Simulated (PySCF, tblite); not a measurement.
# SiPbH₄: diradical character, part 3 of 3

tblite 0.8.0 and PySCF 2.14.0. Atoms count from 0. The steps go on from the part before.

## (16) Diradical character: TPSS/def2-TZVP, geometry of multiplicity 1

What the job is given:

```
{"job": {"kind": "bs", "xc": "TPSS", "basis": "def2-TZVP", "rks": true, "grid": 2}, "charge": 0, "high_spin_multiplicity": 3}
Pb     1.722932    -1.159419    -0.550163
Si    -0.692933     0.022999    -0.030346
H      2.500724     0.302225     0.283602
H     -0.862521     0.258039     1.443145
H     -1.876266    -0.780640    -0.483505
H     -0.785792     1.360777    -0.705981
```

Method: TPSS/def2-TZVP high-spin, broken-symmetry and restricted single points, gas phase.

Standard output:

```text
high-spin state, multiplicity 3
final grid: 48392 points
cycle   1  E = -484.6633099072  dE = -2.438e-02  |g| = 5.681e-02  |ddm| = 5.999e-01
cycle   2  E = -484.6581173374  dE =  5.193e-03  |g| = 1.005e-01  |ddm| = 2.694e-01
cycle   3  E = -484.6656926738  dE = -7.575e-03  |g| = 2.036e-02  |ddm| = 1.973e-01
cycle   4  E = -484.6658388385  dE = -1.462e-04  |g| = 5.155e-03  |ddm| = 2.032e-02
cycle   5  E = -484.6658595539  dE = -2.072e-05  |g| = 1.612e-03  |ddm| = 8.515e-03
cycle   6  E = -484.6658605459  dE = -9.920e-07  |g| = 1.515e-03  |ddm| = 6.184e-03
cycle   7  E = -484.6658627229  dE = -2.177e-06  |g| = 4.734e-04  |ddm| = 2.059e-03
cycle   8  E = -484.6658629969  dE = -2.740e-07  |g| = 1.439e-04  |ddm| = 1.353e-03
cycle   9  E = -484.6658630311  dE = -3.424e-08  |g| = 4.658e-05  |ddm| = 7.391e-04
cycle  10  E = -484.6658630329  dE = -1.806e-09  |g| = 2.798e-05  |ddm| = 1.265e-04
converged SCF energy = -484.6658630329

broken-symmetry state, M_S = 0, start: spins of the second site flipped
final grid: 48392 points
cycle   1  E = -484.7123817150  dE = -5.629e-02  |g| = 1.059e-01  |ddm| = 1.047e+00
cycle   2  E = -484.7090360947  dE =  3.346e-03  |g| = 1.267e-01  |ddm| = 4.077e-01
cycle   3  E = -484.7220677556  dE = -1.303e-02  |g| = 3.716e-02  |ddm| = 2.393e-01
cycle   4  E = -484.7225941382  dE = -5.264e-04  |g| = 1.024e-02  |ddm| = 4.204e-02
cycle   5  E = -484.7226313650  dE = -3.723e-05  |g| = 2.705e-03  |ddm| = 1.213e-02
cycle   6  E = -484.7226359179  dE = -4.553e-06  |g| = 1.236e-03  |ddm| = 5.806e-03
cycle   7  E = -484.7226368750  dE = -9.571e-07  |g| = 3.568e-04  |ddm| = 2.466e-03
cycle   8  E = -484.7226369783  dE = -1.033e-07  |g| = 2.263e-04  |ddm| = 9.457e-04
cycle   9  E = -484.7226370129  dE = -3.459e-08  |g| = 7.490e-05  |ddm| = 3.588e-04
cycle  10  E = -484.7226370164  dE = -3.505e-09  |g| = 1.437e-05  |ddm| = 1.412e-04
converged SCF energy = -484.7226370164

<S^2> high spin = 2.0049, broken symmetry = 0.0000
E(HS) - E(BS) = 12460.45 cm-1
J_noodleman = -12460.45 cm-1
J_unprojected = -6230.22 cm-1
J_yamaguchi = -6215.01 cm-1

restricted closed-shell singlet
final grid: 48392 points
cycle   1  E = -484.7069539074  dE =  5.498e-03  |g| = 1.946e-01  |ddm| = 5.747e-01
cycle   2  E = -484.6859180427  dE =  2.104e-02  |g| = 3.335e-01  |ddm| = 7.925e-01
cycle   3  E = -484.7223210068  dE = -3.640e-02  |g| = 3.621e-02  |ddm| = 4.632e-01
cycle   4  E = -484.7226297054  dE = -3.087e-04  |g| = 5.865e-03  |ddm| = 4.441e-02
cycle   5  E = -484.7226353077  dE = -5.602e-06  |g| = 2.737e-03  |ddm| = 9.968e-03
cycle   6  E = -484.7226368699  dE = -1.562e-06  |g| = 7.086e-04  |ddm| = 3.824e-03
cycle   7  E = -484.7226370050  dE = -1.351e-07  |g| = 2.172e-04  |ddm| = 1.070e-03
cycle   8  E = -484.7226370162  dE = -1.126e-08  |g| = 4.212e-05  |ddm| = 2.589e-04
cycle   9  E = -484.7226370167  dE = -4.654e-10  |g| = 5.280e-06  |ddm| = 7.774e-05
converged SCF energy = -484.7226370167
```

It took 21 s on 1 thread of Arm Neoverse V1, shared host; peak memory 0.43 GiB.

The broken-symmetry state collapsed to a closed shell, so its J has no meaning.

Key values:

```tsv
quantity	value
closed shell less high spin	-35.6 kcal/mol
```

## (17) Diradical character: CASSCF and SC-NEVPT2/def2-SVPD (4,4), geometry of multiplicity 1

What the job is given:

```
{"job": {"kind": "cas", "basis": "def2-SVPD", "active": "frontier", "max": 4, "thr": 0.005, "x2c": false}, "charge": 0, "high_spin_multiplicity": 3}
Pb     1.722932    -1.159419    -0.550163
Si    -0.692933     0.022999    -0.030346
H      2.500724     0.302225     0.283602
H     -0.862521     0.258039     1.443145
H     -1.876266    -0.780640    -0.483505
H     -0.785792     1.360777    -0.705981
```

Level: CASSCF and SC-NEVPT2/def2-SVPD spin states, gas phase.

Standard output:

```text
start orbitals: natural orbitals of the high-spin HF determinant (converged)
active space: 4 electrons in 4 orbitals, 18 closed; orbitals optimised for multiplicities 3 1
macro   0  E = -482.9398940488  dE =  0.000e+00  |g| = 1.408e-01
macro   1  E = -482.9437972785  dE = -3.903e-03  |g| = 3.615e-02
macro   2  E = -482.9446453856  dE = -8.481e-04  |g| = 1.801e-02
macro   3  E = -482.9466812397  dE = -2.036e-03  |g| = 6.355e-02
macro   4  E = -482.9486097060  dE = -1.928e-03  |g| = 1.443e-01
macro   5  E = -482.9551810026  dE = -6.571e-03  |g| = 4.076e-02
macro   6  E = -482.9567762018  dE = -1.595e-03  |g| = 1.680e-02
macro   7  E = -482.9569383382  dE = -1.621e-04  |g| = 8.539e-03
macro   8  E = -482.9570378359  dE = -9.950e-05  |g| = 4.308e-03
macro   9  E = -482.9570500413  dE = -1.221e-05  |g| = 2.744e-03
macro  10  E = -482.9570560183  dE = -5.977e-06  |g| = 8.887e-04
macro  11  E = -482.9570567520  dE = -7.336e-07  |g| = 5.699e-04
macro  12  E = -482.9570570635  dE = -3.116e-07  |g| = 2.832e-04
macro  13  E = -482.9570571100  dE = -4.645e-08  |g| = 1.334e-04
CASSCF converged, mean energy = -482.9570571100
2S+1 = 3  root 0  E(CAS) = -482.93145285  E(NEVPT2) = -483.13783140  occupations 1.973 1.000 1.000 0.027
2S+1 = 3  root 1  E(CAS) = -482.78562679  E(NEVPT2) = -483.03098529  occupations 1.758 1.099 1.000 0.143
2S+1 = 1  root 0  E(CAS) = -482.98266137  E(NEVPT2) = -483.19286036  occupations 1.981 1.961 0.031 0.026
2S+1 = 1  root 1  E(CAS) = -482.90051985  E(NEVPT2) = -483.11224024  occupations 1.972 1.000 1.000 0.027
2S+1 = 1  root 2  E(CAS) = -482.76445967  E(NEVPT2) = -482.98979306  occupations 1.985 1.918 0.091 0.007
D(spin-spin) = 0.0889 cm-1, E/D = 0.018
```

Run time: 2.4 s. Hardware: 1 thread of Arm Neoverse V1, shared host; peak memory 0.43 GiB.

Key values:

```tsv
quantity	value
low less high spin (NEVPT2)	-34.5 kcal/mol
diradical index y0	0.03
```

## (18) Diradical character: TPSSh/def2-TZVP, grid 3, geometry of multiplicity 1

What the job is given:

```
{"job": {"kind": "bs", "xc": "TPSSh", "basis": "def2-TZVP", "rks": true, "grid": 3}, "charge": 0, "high_spin_multiplicity": 3}
Pb     1.722932    -1.159419    -0.550163
Si    -0.692933     0.022999    -0.030346
H      2.500724     0.302225     0.283602
H     -0.862521     0.258039     1.443145
H     -1.876266    -0.780640    -0.483505
H     -0.785792     1.360777    -0.705981
```

Method: TPSSh/def2-TZVP high-spin, broken-symmetry and restricted single points, gas phase.

Standard output:

```text
high-spin state, multiplicity 3
coarse grid: 24960 points
cycle   1  E = -481.9897789609  dE = -2.945e+01  |g| = 1.878e+00  |ddm| = 7.595e+00
cycle   2  E = -422.2823640695  dE =  5.971e+01  |g| = 5.820e+00  |ddm| = 1.172e+01
cycle   3  E = -484.5469422985  dE = -6.226e+01  |g| = 3.735e-01  |ddm| = 1.071e+01
cycle   4  E = -484.5078983988  dE =  3.904e-02  |g| = 3.905e-01  |ddm| = 1.149e+00
cycle   5  E = -484.6512506642  dE = -1.434e-01  |g| = 9.020e-02  |ddm| = 7.546e-01
cycle   6  E = -484.6542835364  dE = -3.033e-03  |g| = 5.548e-02  |ddm| = 1.098e-01
cycle   7  E = -484.6559311848  dE = -1.648e-03  |g| = 1.922e-02  |ddm| = 6.934e-02
cycle   8  E = -484.6562511499  dE = -3.200e-04  |g| = 5.039e-03  |ddm| = 2.779e-02
cycle   9  E = -484.6563078295  dE = -5.668e-05  |g| = 4.565e-03  |ddm| = 2.374e-02
cycle  10  E = -484.6563431562  dE = -3.533e-05  |g| = 1.594e-03  |ddm| = 1.355e-02
cycle  11  E = -484.6563511392  dE = -7.983e-06  |g| = 7.792e-04  |ddm| = 9.972e-03
final grid: 81640 points
cycle  12  E = -484.6563491383  dE = -3.440e-07  |g| = 8.991e-04  |ddm| = 2.612e-03
cycle  13  E = -484.6563481749  dE =  9.634e-07  |g| = 1.747e-03  |ddm| = 4.715e-03
cycle  14  E = -484.6563500644  dE = -1.890e-06  |g| = 2.239e-04  |ddm| = 2.248e-03
cycle  15  E = -484.6563501290  dE = -6.452e-08  |g| = 1.366e-04  |ddm| = 3.862e-04
cycle  16  E = -484.6563501988  dE = -6.983e-08  |g| = 7.447e-05  |ddm| = 1.129e-03
cycle  17  E = -484.6563502029  dE = -4.142e-09  |g| = 9.462e-06  |ddm| = 2.185e-04
converged SCF energy = -484.6563502029

broken-symmetry state, M_S = 0, start: spins of the second site flipped
final grid: 81640 points
cycle   1  E = -484.7026977383  dE = -5.697e-02  |g| = 1.051e-01  |ddm| = 1.051e+00
cycle   2  E = -484.7035448159  dE = -8.471e-04  |g| = 1.080e-01  |ddm| = 3.792e-01
cycle   3  E = -484.7124859296  dE = -8.941e-03  |g| = 3.087e-02  |ddm| = 1.946e-01
cycle   4  E = -484.7128381092  dE = -3.522e-04  |g| = 9.391e-03  |ddm| = 3.433e-02
cycle   5  E = -484.7128756674  dE = -3.756e-05  |g| = 2.551e-03  |ddm| = 1.215e-02
cycle   6  E = -484.7128811361  dE = -5.469e-06  |g| = 1.096e-03  |ddm| = 5.992e-03
cycle   7  E = -484.7128821638  dE = -1.028e-06  |g| = 3.544e-04  |ddm| = 2.553e-03
cycle   8  E = -484.7128823238  dE = -1.601e-07  |g| = 1.913e-04  |ddm| = 1.126e-03
cycle   9  E = -484.7128823565  dE = -3.268e-08  |g| = 9.021e-05  |ddm| = 4.252e-04
cycle  10  E = -484.7128823621  dE = -5.606e-09  |g| = 1.403e-05  |ddm| = 1.809e-04
converged SCF energy = -484.7128823621

<S^2> high spin = 2.0062, broken symmetry = 0.0000
E(HS) - E(BS) = 12407.37 cm-1
J_noodleman = -12407.37 cm-1
J_unprojected = -6203.69 cm-1
J_yamaguchi = -6184.44 cm-1

restricted closed-shell singlet
final grid: 81640 points
cycle   1  E = -484.7016468948  dE =  9.667e-04  |g| = 1.704e-01  |ddm| = 5.354e-01
cycle   2  E = -484.6930735319  dE =  8.573e-03  |g| = 2.549e-01  |ddm| = 6.024e-01
cycle   3  E = -484.7127208398  dE = -1.965e-02  |g| = 2.731e-02  |ddm| = 3.298e-01
cycle   4  E = -484.7128793149  dE = -1.585e-04  |g| = 3.749e-03  |ddm| = 3.017e-02
cycle   5  E = -484.7128818709  dE = -2.556e-06  |g| = 1.531e-03  |ddm| = 6.205e-03
cycle   6  E = -484.7128823206  dE = -4.497e-07  |g| = 3.963e-04  |ddm| = 2.212e-03
cycle   7  E = -484.7128823593  dE = -3.874e-08  |g| = 1.180e-04  |ddm| = 5.667e-04
cycle   8  E = -484.7128823624  dE = -3.095e-09  |g| = 2.258e-05  |ddm| = 1.301e-04
converged SCF energy = -484.7128823624
```

It took 26 s on 1 thread of Arm Neoverse V1, shared host; peak memory 0.55 GiB.

The broken-symmetry state collapsed to a closed shell, so its J has no meaning.

In short:

```tsv
quantity	value
closed shell less high spin	-35.5 kcal/mol
```

## (19) The levels compared

J for H = −2J S1·S2; the gap is low spin less high spin (projected; unprojected where the broken-symmetry state collapsed; or NEVPT2):

```tsv
step	level	geometry	J (cm⁻¹)	gap (kcal/mol)	time
5	CASSCF and SC-NEVPT2/def2-TZVP (2,2)	geometry of multiplicity 3	–	-17.7	3.4 s
8	TPSSh/def2-TZVP	geometry of multiplicity 3	–	-16.9	17 s
9	TPSS/def2-TZVP	geometry of multiplicity 3	–	-17.2	20 s
10	CASSCF and SC-NEVPT2/def2-SVPD (4,4)	geometry of multiplicity 3	–	-14.3	2.7 s
11	TPSSh/def2-TZVP, grid 3	geometry of multiplicity 3	–	-16.9	24 s
12	CASSCF and SC-NEVPT2/def2-TZVP (2,2)	geometry of multiplicity 1	–	-36.6	3.6 s
15	TPSSh/def2-TZVP	geometry of multiplicity 1	–	-35.5	16 s
16	TPSS/def2-TZVP	geometry of multiplicity 1	–	-35.6	21 s
17	CASSCF and SC-NEVPT2/def2-SVPD (4,4)	geometry of multiplicity 1	–	-34.5	2.4 s
18	TPSSh/def2-TZVP, grid 3	geometry of multiplicity 1	–	-35.5	26 s
```

CASSCF times leave out a start SCF that an earlier step had already made.

## (20) Results

What follows sums up all 3 parts.

| quantity | value |
| --- | --- |
| low less high spin (NEVPT2) (step 5, CASSCF and SC-NEVPT2/def2-TZVP (2,2), geometry of multiplicity 3) | -17.7 kcal/mol |
| diradical index y0 (step 5, CASSCF and SC-NEVPT2/def2-TZVP (2,2), geometry of multiplicity 3) | 0.05 |
| relaxed multiplicity 1 less 3 (PBE0-D3(BJ)/def2-SVP, unprojected, ⟨S²⟩ 0.00 and 2.00) | -27.7 kcal/mol |

What this shows: Step 6 is set aside for J and the spin gap: the orbitals were optimised for multiplicity 1 alone, so the other state lies too high. Step 7 is set aside for J and the spin gap: the broken-symmetry state has ⟨S²⟩ 0.40 where antiparallel sites give about 1.0, so the electrons meant to stay apart are largely paired. Step 14 is set aside for J and the spin gap: a closed-shell solution lies below the broken-symmetry one. In steps 5, 10, 12, 17 y0 is under 0.15: in the low-spin state the magnetic electrons pair up in one orbital, so J is a formal number and only the gap is given.
